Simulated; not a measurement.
# InHg: how the settings move a single-point run

Aim: see which settings change the result for InHg, by how much, and at what cost.

Method: reference: DFT, PBEsol, all-electron LAPW, scalar-relativistic.

2 further runs of the same task are left out: 2 that didn't finish.

## (1) The starting structure

Symmetry: R-3m, No. 166, trigonal system. Conventional cell: a = 3.592 Å, b = 3.592 Å, c = 13.072 Å, α = 90.00°, β = 90.00°, γ = 120.00°. In (site symmetry -3m) is surrounded by 6 Hg at 3.01 Å. Hg (site symmetry -3m) has 6 In at 3.01 Å as nearest neighbours.

Structure file:

```cif
data_structure
_symmetry_space_group_name_H-M 'P 1'
_symmetry_Int_Tables_number 1
_cell_length_a 4.8257
_cell_length_b 4.8257
_cell_length_c 4.8257
_cell_angle_alpha 43.700
_cell_angle_beta 43.700
_cell_angle_gamma 43.700
_cell_volume 48.69
loop_
_atom_site_label
_atom_site_type_symbol
_atom_site_fract_x
_atom_site_fract_y
_atom_site_fract_z
_atom_site_occupancy
In1 In 0.50000 0.50000 0.50000 1
Hg1 Hg 0.00000 0.00000 0.00000 1
```

## (2) The reference run

input.yaml reads:

```yaml
crystal:
  lattice:
    - [1.796, 1.0369210835, 4.3573333333]
    - [-1.796, 1.0369210835, 4.3573333333]
    - [0.0, -2.0738421669, 4.3573333333]
  atoms:
    - { symbol: In, position: [0.5, 0.5, 0.5] }
    - { symbol: Hg, position: [0.0, 0.0, 0.0] }
kpoints:
  mp_grid: { grid: [10, 10, 10] }
scf:
  occupations: { method: fermi_dirac, width: 0.05 }
hamiltonian:
  xc: pbesol
  pseudopotentials: { kind: all_electron, lapw: { basis_error: 0.001 } }
output:
  forces: true
  stress: true
  eigenvalues: true
  populations: true
```

Started as:

```bash
dft run input.yaml --threads 1 --pin off --max-ram 2048MiB --backend cpu --events-out ev --progress --plain --runs-dir out
```

## (3) A further run, with the input changed

Edit input.yaml of step 2 so:

```diff
@@ -8,6 +8,8 @@
     - { symbol: Hg, position: [0.0, 0.0, 0.0] }
+  symmetry: { detect: false }
 kpoints:
-  mp_grid: { grid: [10, 10, 10] }
+  mp_grid: { grid: [7, 7, 7] }
 scf:
   occupations: { method: fermi_dirac, width: 0.05 }
+  convergence: { dr2_threshold: 0.0001 }
 hamiltonian:
```

(Steps that only read results are left out.)

**Question.** What will these runs give? Wanted: for each run, ending; energy change; pressure; gap; force.

As calculated:

| run | ending | energy change | pressure (GPa) | gap (eV) | force (eV/Å) | cycles | time |
| --- | --- | --- | --- | --- | --- | --- | --- |
| reference | converged | 0 | 0.3 | 0.00 | 0.00 | 10 | 28 s |
| 1: symmetry.detect false, mp_grid.grid [7, 7, 7], dr2_threshold 0.0001 | converged | +3.5 meV/atom | 0.5 | 0.00 | 0.00 | 6 | 52 s |

Residual by cycle in the longest SCF loop of each run; runs are numbered as in the table. The quantity is the density residual dr2, in eV.

| cycle | reference | run 1 |
| --- | --- | --- |
| 1 | 0.129 | 0.144 |
| 2 | 0.0212 | 0.00216 |
| 3 | 0.02 | 0.00524 |
| 4 | 0.00787 | 7.7e-4 |
| 5 | 0.00194 | 6.9e-5 |
| 6 | 1.5e-4 | 2.2e-6 |
| 7 | 5.0e-5 | - |
| 8 | 4.0e-6 | - |
| 9 | 1.9e-7 | - |
| 10 | 1.8e-8 | - |

What this shows: Changing the use of symmetry, k-point mesh and convergence setting moves the energy by +3.5 meV/atom. The energy is not variational in the mesh, so the sign tells nothing. Of the settings changed, the mesh is the one that moves energies this far. Cost: 6 SCF cycles against 10, 52 s against 28 s.

Hardware used for the timed runs behind this: one thread of Intel Xeon Platinum 8488C (Sapphire Rapids). The hosts were shared, and the program was a development build.
